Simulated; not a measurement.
# interstitial N in Na: molecular dynamics, part 2 of 3

Purpose: to see whether the interstitial stays in its void or moves on. The start is relaxed first. Runs: 190 steps of 1 fs under a Nosé-Hoover thermostat at 1500 K; 300 steps of 1 fs at constant energy, with velocities drawn for 2100 K. The host cell (bcc) has 16 atoms; the extra atom is the last.

DFT PBEsol, plane waves, PAW, scalar-relativistic, no spin polarisation. Earlier steps stand in the parts before.

**6. The trajectory**

One step in 10; energies are changes from step 0; msd is the mean square displacement from the start, the centre of mass held:

```
time (fs)  T (K)  potential energy change (meV/atom)  conserved energy change (meV/atom)  msd Na (Å²)  msd N (Å²)
      0.0   1500                                 0.0                                0.00        0.000       0.000
     10.0   1435                                 8.0                                0.00        0.016       0.005
     20.0   1273                                27.8                                0.01        0.061       0.015
     30.0   1066                                53.6                                0.01        0.129       0.023
     40.0    845                                81.6                                0.01        0.211       0.029
     50.0    647                               107.5                                0.02        0.297       0.034
     60.0    513                               126.0                                0.02        0.380       0.035
     70.0    462                               134.9                                0.02        0.453       0.031
     80.0    489                               135.2                                0.01        0.514       0.028
     90.0    572                               130.0                                0.01        0.565       0.033
    100.0    679                               123.3                                0.01        0.606       0.055
    110.0    767                               119.7                                0.01        0.644       0.093
    120.0    808                               121.8                                0.01        0.679       0.135
    130.0    816                               127.2                                0.01        0.714       0.158
    140.0    791                               135.6                                0.01        0.746       0.158
    150.0    690                               152.3                                0.01        0.772       0.151
    160.0    598                               167.1                                0.03        0.786       0.136
    170.0    690                               159.8                                0.02        0.783       0.120
    180.0    854                               144.5                                0.01        0.765       0.140
    190.0    965                               136.8                                0.02        0.737       0.197
```

time (fs), T (K) and a bar:
```
      0.0       1500 ##############################
      8.0       1457 #############################
     17.0       1328 #########################
     25.0       1173 #####################
     33.0       1000 ################
     41.0        824 ##########
     50.0        647 #####
     58.0        533 ##
     66.0        472 
     74.0        464 
     83.0        509 #
     91.0        582 ###
     99.0        668 ######
    107.0        745 ########
    116.0        797 ##########
    124.0        814 ##########
    132.0        815 ##########
    140.0        791 #########
    149.0        703 #######
    157.0        612 ####
    165.0        620 #####
    173.0        742 ########
    182.0        879 ############
    190.0        965 ##############
```

Pair distribution over the second half of the run:

```
r (Å)  g Na–Na  g Na–N
 0.68     0.00    0.00
 0.84     0.00    0.00
 1.00     0.00    0.00
 1.16     0.00    0.00
 1.32     0.00    0.00
 1.48     0.00    0.00
 1.64     0.00    0.00
 1.80     0.00    0.00
 1.96     0.00    0.33
 2.12     0.00    3.21
 2.28     0.00    8.45
 2.44     0.00    6.72
 2.60     0.31    1.19
 2.76     0.58    0.69
 2.92     0.95    0.00
 3.08     1.92    0.00
 3.24     1.76    0.00
 3.40     1.63    0.00
 3.56     1.80    0.00
 3.72     2.01    0.15
 3.88     1.98    0.36
 4.04     1.17    0.81
```

First peaks of g(r) (not always the tallest), and, where a minimum follows, the mean number of second-named atoms round a first-named one up to the next minimum:

```
 pair  peak (Å)  height  minimum (Å)  neighbours
Na–Na      3.08     1.9            -           -
 Na–N      2.36     9.3         2.92         0.4
```

**7. Frames from the trajectory**

Positions (Å) and forces (eV/Å):

```xyz
17
Lattice="8.460 0.000 0.000 0.000 8.460 0.000 0.000 0.000 8.460" Properties=species:S:1:pos:R:3:forces:R:3 pbc="T T T" time_fs=32.0 T=1022 dE=1.0052
Na   -0.218   -0.042   -0.102    0.094    0.132   -0.155
Na    4.095    0.101   -0.006    0.258    0.451    0.229
Na   -0.043    3.759   -0.359    0.007    0.156    0.204
Na    0.369    0.132    4.072   -0.154   -0.286    0.224
Na    2.147    2.088    2.445    0.026    0.152   -0.242
Na    4.172    4.162   -0.449   -0.024   -0.371    0.449
Na    4.125   -0.051    4.468    0.088    0.072   -0.240
Na    6.568    1.825    2.366   -0.121    0.179   -0.094
Na   -0.103    4.313    4.340    0.178    0.178   -0.120
Na    2.372    6.059    1.766    0.353    0.107   -0.246
Na    2.213    2.180    6.160   -0.091   -0.037   -0.054
Na    4.326    4.234    4.053   -0.070   -0.006   -0.101
Na    6.220    6.711    1.768   -0.482   -0.383   -0.245
Na    6.437    2.314    5.874   -0.101   -0.317    0.122
Na    2.491    6.821    6.886   -0.141   -0.426   -0.003
Na    5.551    6.134    6.482    0.522    0.266    0.106
N     4.382    6.345    8.466   -0.343    0.133    0.166
17
Lattice="8.460 0.000 0.000 0.000 8.460 0.000 0.000 0.000 8.460" Properties=species:S:1:pos:R:3:forces:R:3 pbc="T T T" time_fs=63.0 T=489 dE=2.2051
Na   -0.401   -0.106   -0.226    0.054    0.185   -0.238
Na    4.058    0.170    0.105    0.364    0.339    0.260
Na   -0.084    3.432   -0.589    0.037    0.200    0.365
Na    0.663    0.410    4.087   -0.386   -0.421    0.294
Na    2.380    2.120    2.536    0.077    0.217   -0.379
Na    4.105    4.199   -0.663   -0.004    0.024    0.770
Na    4.055   -0.145    4.679    0.167    0.095   -0.398
Na    6.545    1.611    2.442   -0.109    0.339   -0.092
Na   -0.135    4.206    4.481    0.307    0.271   -0.248
Na    2.322    5.815    1.804    0.345    0.278   -0.329
Na    2.464    2.231    6.221   -0.168   -0.044   -0.155
Na    4.391    4.309    3.911   -0.043   -0.005   -0.177
Na    6.341    6.909    1.821   -0.634   -0.648   -0.150
Na    6.287    2.386    5.725   -0.211   -0.468    0.181
Na    2.330    7.121    7.054   -0.006   -0.646    0.021
Na    5.441    6.033    6.304    0.431    0.445    0.531
N     4.316    6.402    8.580   -0.221   -0.162   -0.258
17
Lattice="8.460 0.000 0.000 0.000 8.460 0.000 0.000 0.000 8.460" Properties=species:S:1:pos:R:3:forces:R:3 pbc="T T T" time_fs=95.0 T=625 dE=2.1504
Na   -0.586   -0.101   -0.460   -0.095    0.102   -0.118
Na    4.163    0.372    0.324    0.094   -0.387   -0.160
Na   -0.115    3.158   -0.690    0.030    0.227    0.331
Na    0.824    0.542    4.223   -0.455   -0.300    0.109
Na    2.660    2.240    2.483   -0.164   -0.005   -0.199
Na    4.034    4.234   -0.583    0.136    0.010    0.498
Na    4.044   -0.212    4.745    0.081   -0.020   -0.368
Na    6.479    1.519    2.487    0.084    0.330   -0.045
Na   -0.046    4.199    4.534    0.164    0.175   -0.211
Na    2.410    5.669    1.706    0.060    0.440   -0.222
Na    2.669    2.269    6.224   -0.209   -0.029   -0.159
Na    4.452    4.393    3.690    0.155    0.075    0.095
Na    6.207    6.855    1.808   -0.468   -0.559   -0.201
Na    6.041    2.277    5.638   -0.002   -0.195    0.173
Na    2.159    7.182    7.251    0.326   -0.453    0.012
Na    5.503    6.101    6.329    0.173    0.204    0.550
N     4.093    6.411    8.559    0.089    0.384   -0.084
17
Lattice="8.460 0.000 0.000 0.000 8.460 0.000 0.000 0.000 8.460" Properties=species:S:1:pos:R:3:forces:R:3 pbc="T T T" time_fs=127.0 T=816 dE=2.1318
Na   -0.827   -0.050   -0.778    0.001   -0.008    0.080
Na    4.326    0.453    0.504   -0.191   -0.377   -0.521
Na   -0.136    2.955   -0.655    0.034    0.340    0.209
Na    0.804    0.553    4.428   -0.338   -0.168   -0.087
Na    2.901    2.377    2.335   -0.456   -0.201    0.128
Na    4.020    4.281   -0.274    0.375   -0.041   -0.158
Na    4.067   -0.299    4.651   -0.073   -0.210   -0.270
Na    6.442    1.561    2.515    0.272    0.187   -0.027
Na    0.129    4.273    4.499   -0.024    0.078   -0.110
Na    2.524    5.697    1.520   -0.485    0.443    0.463
Na    2.805    2.302    6.160   -0.275    0.074   -0.008
Na    4.584    4.515    3.489    0.185   -0.070    0.566
Na    5.847    6.554    1.696    0.000    0.003   -0.338
Na    5.766    2.065    5.618    0.371    0.193    0.152
Na    2.074    7.061    7.453   -0.112    0.095   -0.523
Na    5.648    6.274    6.596   -0.248   -0.094    0.238
N     3.966    6.620    8.475    0.963   -0.245    0.205
17
Lattice="8.460 0.000 0.000 0.000 8.460 0.000 0.000 0.000 8.460" Properties=species:S:1:pos:R:3:forces:R:3 pbc="T T T" time_fs=158.0 T=605 dE=2.8154
Na   -1.077    0.012   -1.084    0.340    0.109    0.294
Na    4.432    0.403    0.496   -0.212    0.134   -0.356
Na   -0.141    2.880   -0.525    0.076    0.364    0.141
Na    0.641    0.489    4.614   -0.114   -0.096   -0.223
Na    2.976    2.445    2.224   -0.475   -0.194    0.305
Na    4.148    4.302   -0.001    0.157   -0.348   -0.656
Na    4.066   -0.472    4.437   -0.109   -0.130   -0.105
Na    6.508    1.690    2.533    0.222    0.099   -0.053
Na    0.313    4.388    4.412   -0.088    0.043   -0.039
Na    2.473    5.917    1.486   -0.303    0.342    0.545
Na    2.832    2.366    6.084   -0.350    0.106    0.073
Na    4.797    4.610    3.508    0.004   -0.338    0.854
Na    5.511    6.222    1.489    1.630    0.270    1.038
Na    5.617    1.909    5.659    0.427    0.322    0.025
Na    2.006    6.943    7.484    0.377    0.167   -0.533
Na    5.723    6.413    6.959    0.087   -0.542   -0.959
N     4.215    6.707    8.446   -1.668   -0.308   -0.351
17
Lattice="8.460 0.000 0.000 0.000 8.460 0.000 0.000 0.000 8.460" Properties=species:S:1:pos:R:3:forces:R:3 pbc="T T T" time_fs=190.0 T=965 dE=2.3263
Na   -1.210    0.123   -1.296    0.543    0.072    0.528
Na    4.452    0.359    0.330   -0.326   -0.239   -0.136
Na   -0.118    2.953   -0.320    0.045    0.296    0.017
Na    0.409    0.376    4.719    0.129   -0.043   -0.431
Na    2.860    2.439    2.227   -0.246   -0.102    0.272
Na    4.345    4.191    0.043   -0.389   -0.226   -0.430
Na    4.022   -0.709    4.156    0.004    0.231    0.144
Na    6.674    1.875    2.529    0.014   -0.015   -0.076
Na    0.476    4.535    4.299   -0.182    0.010    0.036
Na    2.288    6.302    1.668   -0.017   -0.008    0.075
Na    2.717    2.478    6.027   -0.219   -0.002    0.042
Na    5.037    4.580    3.879   -0.128   -0.265    0.477
Na    5.650    6.011    1.516    0.316    0.644    0.026
Na    5.622    1.874    5.711    0.076    0.324   -0.185
Na    2.041    6.877    7.280   -0.328    0.051   -0.648
Na    5.788    6.357    7.039   -0.509   -0.446   -0.476
N     3.839    6.539    8.396    1.216   -0.284    0.765
```

On run 1: Against a set 1500 K the second half averages 754 K with a spread of 91 K (in equilibrium 17 atoms would scatter by about 306 K, over a far longer run); 139 meV/atom has gone into potential energy, and a thermostat that acts over some 100 fs has not made it up in 190 fs. The conserved energy strays from its start by at most 0.03 meV/atom, under 0.1 % of the mean kinetic energy, so a step of 1 fs is short enough over this time. The farthest move is 1.75 Å against a mean nearest distance of 3.6 Å: a large displacement, and the run is too short to tell whether atoms leave their places. The interstitial N17 strays up to 0.46 Å from where this run began and ends 0.46 Å from it (the host's drift taken out), so it has kept its site.

**8. Run 2**

300 steps of 1 fs at constant energy, with velocities drawn for 2100 K, starting from the last frame of an earlier run, with new velocities.

Contents of input.yaml:

```yaml
crystal:
  lattice:
    - [8.46, 0.0, 0.0]
    - [0.0, 8.46, 0.0]
    - [0.0, 0.0, 8.46]
  atoms:
    - { symbol: Na, position: [-0.14307524, 0.01458791, -0.15314373] }
    - { symbol: Na, position: [0.52624339, 0.04244508, 0.03906023] }
    - { symbol: Na, position: [-0.01398131, 0.34900366, -0.03785781] }
    - { symbol: Na, position: [0.04839524, 0.04443147, 0.55776622] }
    - { symbol: Na, position: [0.33804949, 0.28827044, 0.26326953] }
    - { symbol: Na, position: [0.51359542, 0.49535278, 0.00507269] }
    - { symbol: Na, position: [0.47537574, -0.08382746, 0.49124629] }
    - { symbol: Na, position: [0.78890344, 0.22161759, 0.29893506] }
    - { symbol: Na, position: [0.05632598, 0.53600417, 0.50814273] }
    - { symbol: Na, position: [0.2704551, 0.74493745, 0.1971017] }
    - { symbol: Na, position: [0.32118836, 0.29290252, 0.71237808] }
    - { symbol: Na, position: [0.59532608, 0.5413838, 0.458542] }
    - { symbol: Na, position: [0.66783986, 0.71057071, 0.17915884] }
    - { symbol: Na, position: [0.66454619, 0.22154765, 0.675034] }
    - { symbol: Na, position: [0.24123716, 0.81282193, 0.86055611] }
    - { symbol: Na, position: [0.68415175, 0.75136633, 0.83200553] }
    - { symbol: "N", position: [0.45379412, 0.77288229, 0.99247981] }
basis:
  ecutwfc: 420.0
kpoints:
  mp_grid: { grid: [2, 2, 2] }
hamiltonian:
  xc: pbesol
scf:
  occupations: { method: fermi_dirac, width: 0.05 }
  lower_state_search: "off"
md:
  timestep: 1
  n_steps: 300
  ensemble: nve
  temperature: 2100.0
  initial_velocities: maxwell_boltzmann
  seed: 81603
```

Command:

```console
$ dft run input.yaml --threads 2 --pin off --max-ram 5120MiB --backend cpu --events-out ev --progress --plain --runs-dir out
```

What it wrote, shortened:

```text
Warning: md: disabling space-group detection — thermal motion breaks the input geometry's symmetry, so no spatial operation reduces the k-mesh or symmetrises the density; time reversal is kept, so that k and −k are solved as one point where they differ and the mesh holds both, and exact [...]
Warning: RAYON_NUM_THREADS=2 ignored (pool sized by the plan → 2); use --threads N
[...]
Pseudopotentials: kind: paw
Pseudopotential: Na, paw, valence charge 9, recommended cutoff 420 eV (normal), Na.paw
Pseudopotential: N, paw, valence charge 5, recommended cutoff 420 eV (normal), N.paw
[...]
md step    20: t =    20.00 fs  T =  1724.0 K  F+E_penalty+E_count = -23987.81682512 eV  E_kin = 3.565442 eV  conserved = -23984.25138294 eV  (7 SCF iters)
[...]
md step    30: t =    30.00 fs  T =  1575.3 K  F+E_penalty+E_count = -23987.50934910 eV  E_kin = 3.258065 eV  conserved = -23984.25128394 eV  (6 SCF iters)
[...]
md step    40: t =    40.00 fs  T =  1563.0 K  F+E_penalty+E_count = -23987.48399481 eV  E_kin = 3.232634 eV  conserved = -23984.25136103 eV  (7 SCF iters)
md step    41: t =    41.00 fs  T =  1566.0 K  F+E_penalty+E_count = -23987.49008701 eV  E_kin = 3.238713 eV  conserved = -23984.25137397 eV  (3 SCF iters)
```

**9. More of the same log: dynamics from the last frame of the run before**

The log, continued, shortened:

```text
md step    42: t =    42.00 fs  T =  1569.4 K  F+E_penalty+E_count = -23987.49719758 eV  E_kin = 3.245806 eV  conserved = -23984.25139178 eV  (2 SCF iters)
[...]
md step    62: t =    62.00 fs  T =  1503.5 K  F+E_penalty+E_count = -23987.36103107 eV  E_kin = 3.109568 eV  conserved = -23984.25146303 eV  (2 SCF iters)
[...]
  atom   4  Na    -0.28032911    -0.25703486     0.34311950
  atom   5  Na     0.45196908     0.44402427    -0.30176301
  atom   6  Na     0.12435440     0.36573141     0.23963155
  atom   7  Na    -0.02738010    -0.18464606    -0.10237959
  atom   8  Na     0.17846984     0.06104599     0.04137864
[...]
--- MD trajectory: 300 steps, t = 0.0 → 300.0 fs ---
  final state: T = 1673.7 K   F+E_penalty+E_count = -23987.71357190 eV   E_kin = 3.461440 eV
  conserved energy: peak-to-peak 1.094e-3 eV (6.434e-5 eV/atom) over 300.0 fs
```

Wall time 27 min (2 threads of Arm Neoverse V2, shared host); peak memory 1.2 GiB.

**10. What the atoms did**

One step in 22; energies are changes from step 0; msd is the mean square displacement from the start, the centre of mass held:

```
time (fs)  T (K)  potential energy change (meV/atom)  total energy change (meV/atom)  msd N (Å²)  msd Na (Å²)
      0.0   2100                                 0.0                            0.00       0.000        0.000
     22.0   1681                                51.0                            0.02       0.085        0.095
     44.0   1577                                63.6                            0.01       0.520        0.305
     66.0   1447                                79.4                            0.01       1.011        0.592
     88.0   1274                               100.5                            0.02       1.329        0.904
    110.0   1388                                86.7                            0.01       1.586        1.206
    132.0   1436                                80.8                            0.01       1.919        1.528
    154.0   1325                                94.3                            0.02       2.637        1.877
    176.0   1302                                97.0                            0.00       4.439        2.202
    198.0   1362                                89.8                            0.00       6.386        2.481
    220.0   1450                                79.1                            0.01       7.013        2.784
    242.0   1296                                97.8                            0.01       8.093        3.133
    264.0   1185                               111.3                            0.03       9.420        3.395
    286.0   1745                                43.2                           -0.01       7.816        3.453
    300.0   1674                                51.8                           -0.03       6.749        3.453
```

time (fs), T (K) and a bar:
```
      0.0       2100 ##############################
     13.0       1884 #######################
     26.0       1613 ###############
     39.0       1561 #############
     52.0       1590 ##############
     65.0       1462 ##########
     78.0       1303 #####
     91.0       1281 ####
    104.0       1353 #######
    117.0       1418 #########
    130.0       1437 #########
    143.0       1393 ########
    157.0       1321 ######
    170.0       1325 ######
    183.0       1253 ###
    196.0       1337 ######
    209.0       1447 #########
    222.0       1442 #########
    235.0       1353 #######
    248.0       1236 ###
    261.0       1145 
    274.0       1480 ###########
    287.0       1755 ###################
    300.0       1674 #################
```

Pair distribution over the second half of the run:

```
r (Å)  g Na–Na  g Na–N
 0.68     0.00    0.00
 0.84     0.00    0.00
 1.00     0.00    0.00
 1.16     0.00    0.00
 1.32     0.00    0.00
 1.48     0.00    0.00
 1.64     0.00    0.00
 1.80     0.00    0.00
 1.96     0.00    0.80
 2.12     0.00    3.11
 2.28     0.03    5.12
 2.44     0.19    4.07
 2.60     0.54    2.62
 2.76     0.92    1.94
 2.92     1.44    0.76
 3.08     1.69    0.68
 3.24     1.64    0.83
 3.40     1.74    0.73
 3.56     1.37    0.52
 3.72     1.18    0.52
 3.88     1.31    0.91
 4.04     1.35    0.52
```

First peaks of g(r) (not always the tallest), and, where a minimum follows, the mean number of second-named atoms round a first-named one up to the next minimum:

```
 pair  peak (Å)  height  minimum (Å)  neighbours
Na–Na      3.08     1.7            -           -
 Na–N      2.28     5.1         3.00         0.4
```

[end of part 2 of 3]
